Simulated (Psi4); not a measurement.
**HF/3-21G run of KF (SMILES [F][K])**

What is the vertical ionisation energy of KF at HF/3-21G? 

Program for the calculation: Psi4 1.11.

1 further run of the same task is left out (set aside as unsound or not needed).

## (1) The structure to begin with

KF: 2 atoms, total charge 0, spin state singlet. As SMILES, `[F][K]`. The coordinates come from a PBE0-D4/def2-TZVP relaxation.

Bond lengths: F1–K2 2.188 Å.

## (2) The energy at HF/3-21G

calc.inp

```
memory 1.6 GB

molecule molecule1 {
  0 1
  F      0.946100    -0.362400     0.470400
  K     -0.916600     0.302200    -0.466300
  symmetry c1
  no_reorient
  no_com
}

set basis 3-21G
set reference rhf
set puream true
set e_convergence 1e-09
set d_convergence 1e-08
set scf_type pk

result, w = energy("scf", return_wfn=True)
oeprop(w, "LOWDIN_CHARGES", "MAYER_INDICES", "MULLIKEN_CHARGES", title="SCF")
print_variables()
```

Command:

```
psi4 -n 1 calc.inp calc.out
```

calc.out (excerpt; [...] marks lines left out):

```text
[...]
  Running in c1 symmetry.
[...]
  Nuclear repulsion =   41.351007926764666
[...]
  Multiplicity = 1
[...]
  Nalpha       = 14
  Nbeta        = 14
[...]
    Number of basis functions: 26
[...]
   @RHF iter   1:  -694.95369218469727   -6.20738e-01   1.95220e-02 DIIS/ADIIS
[...]
   @RHF iter  10:  -695.03180877176874   -1.13687e-13   1.32244e-09 DIIS
[...]
    Orbital Energies [Eh]
    ---------------------
    Doubly Occupied:
       1A   -132.590968     2A    -25.782973     3A    -14.389083
       4A    -11.405142     5A    -11.405142     6A    -11.404124
       7A     -1.721087     8A     -1.208045     9A     -0.927813
      10A     -0.927813    11A     -0.909707    12A     -0.305053
      13A     -0.301832    14A     -0.301832
[...]
  @RHF Final Energy:  -695.03180877176874
   => Energetics <=
    Nuclear Repulsion Energy =             41.3510079267646660
    One-Electron Energy =               -1045.6044006440970406
    Two-Electron Energy =                 309.2215839455636797
    Total Energy =                       -695.0318087717687376
[...]
 Multipole Moments:
 ------------------------------------------------------------------------------------
     Multipole            Electronic (a.u.)      Nuclear  (a.u.)        Total (a.u.)
 ------------------------------------------------------------------------------------
 L = 1.  Multiply by 2.5417464519 to convert [e a0] to [Debye]
 Dipole X            :         13.7278195          -16.8195074           -3.0916879
 Dipole Y            :         -3.5838034            4.6868987            1.1030954
 Dipole Z            :          7.1873382           -8.7420620           -1.5547238
 Magnitude           :                                                    3.6321508
[...]
  Mulliken Charges: (a.u.)
   Center  Symbol    Alpha    Beta     Spin     Total
       1     F     4.89852  4.89852  0.00000 -0.79703
       2     K     9.10148  9.10148  0.00000  0.79703
   Total alpha = 14.00000, Total beta = 14.00000, Total charge = -0.00000
  Lowdin Charges: (a.u.)
   Center  Symbol    Alpha    Beta     Spin     Total
       1     F     4.87601  4.87601  0.00000 -0.75201
       2     K     9.12399  9.12399  0.00000  0.75201
  Total alpha = 14.00000, Total beta = 14.00000, Total charge =  0.00000
[...]
```

It took 2.1 s on 1 thread of Intel Xeon Platinum 8259CL at 2.50GHz (Skylake/Cascade Lake), shared host; peak memory 0.19 GiB.

## (3) The doublet cation at the same level

fk.in

```
memory 1600 mb

molecule m {
  1 2
  F      1.78786989    -0.68483675     0.88892717
  K     -1.73212297     0.57107523    -0.88117929
  units bohr
  symmetry c1
}

set globals {
  basis 3-21G
  reference uhf
  puream true
  e_convergence 1e-09
  d_convergence 1e-08
  scf_type pk
  maxiter 100
}

e, wfn = energy("hf", return_wfn=True)
oeprop(wfn, "DIPOLE", "WIBERG_LOWDIN_INDICES", "LOWDIN_CHARGES", title="HF")
```

Command:

```
psi4 -n 1 fk.in fk.out
```

fk.out (excerpt; [...] marks lines left out):

```text
[...]
  Running in c1 symmetry.
[...]
  Nuclear repulsion =   41.351007891155682
[...]
  Multiplicity = 2
[...]
  Nalpha       = 14
  Nbeta        = 13
[...]
    Number of basis functions: 26
[...]
   @UHF iter   1:  -694.81213862592426   -4.79185e-01   5.96015e-03 ADIIS/DIIS
[...]
   @UHF iter  10:  -694.83650030367380   -4.54747e-13   1.47518e-09 DIIS
[...]
   @S^2 Observed:                7.505883681E-01
[...]
    Orbital Energies [Eh]
    ---------------------
    Alpha Occupied:
       1A   -132.841040     2A    -26.483520     3A    -14.637965
       4A    -11.654468     5A    -11.653775     6A    -11.653775
       7A     -1.969146     8A     -1.863447     9A     -1.190923
      10A     -1.167668    11A     -1.167668    12A     -1.014746
      13A     -0.931073    14A     -0.931073
    Alpha Virtual:
      15A     -0.136843    16A     -0.092535    17A     -0.092535
      18A     -0.080164    19A     -0.034575    20A     -0.015155
      21A     -0.015155    22A      0.008289    23A      1.867342
      24A      1.935228    25A      1.935228    26A      3.122300
[...]
  @UHF Final Energy:  -694.83650030367380
   => Energetics <=
    Nuclear Repulsion Energy =             41.3510078911556818
    One-Electron Energy =               -1035.4372058163226029
    Two-Electron Energy =                 299.2496976214932261
    Total Energy =                       -694.8365003036738017
  UHF NO Occupations:
  HONO-2 :   12  A 1.9999306
  HONO-1 :   13  A 1.9998604
[...]
 Multipole Moments:
 ------------------------------------------------------------------------------------
     Multipole            Electronic (a.u.)      Nuclear  (a.u.)        Total (a.u.)
 ------------------------------------------------------------------------------------
 L = 1.  Multiply by 2.5417464519 to convert [e a0] to [Debye]
 Dipole X            :          0.0000000           -0.0000000            0.0000000
 Dipole Y            :          0.0000000            0.0000000            0.0000000
 Dipole Z            :         -0.5497937           -0.7345935           -1.2843872
 Magnitude           :                                                    1.2843872
[...]
```

Wall time 2.1 s (1 thread of Intel Xeon Platinum 8259CL at 2.50GHz (Skylake/Cascade Lake), shared host); peak memory 0.19 GiB.

## (4) What came out

At HF/3-21G:

| quantity | value |
| --- | --- |
| singlet KF: total energy | -695.03181 Eh |
| singlet KF: dipole moment | 9.23 D |
| singlet KF: HOMO energy | -8.21 eV |
| singlet KF: LUMO energy | -0.21 eV |
| singlet KF: HOMO–LUMO gap | 8.01 eV |
| doublet cation: total energy | -694.83650 Eh |
| doublet cation: HOMO energy (highest over α and β) | -23.86 eV |
| doublet cation: LUMO energy (lowest over α and β) | -3.94 eV |
| doublet cation: ⟨S²⟩ | 0.751 |
| vertical ionisation energy (to the doublet cation) | 5.315 eV |

**Reading.** The vertical ionisation energy comes to 5.31 eV (513 kJ/mol). −ε(HOMO) before ionisation, 8.21 eV, is 2.90 eV above this ionisation energy.
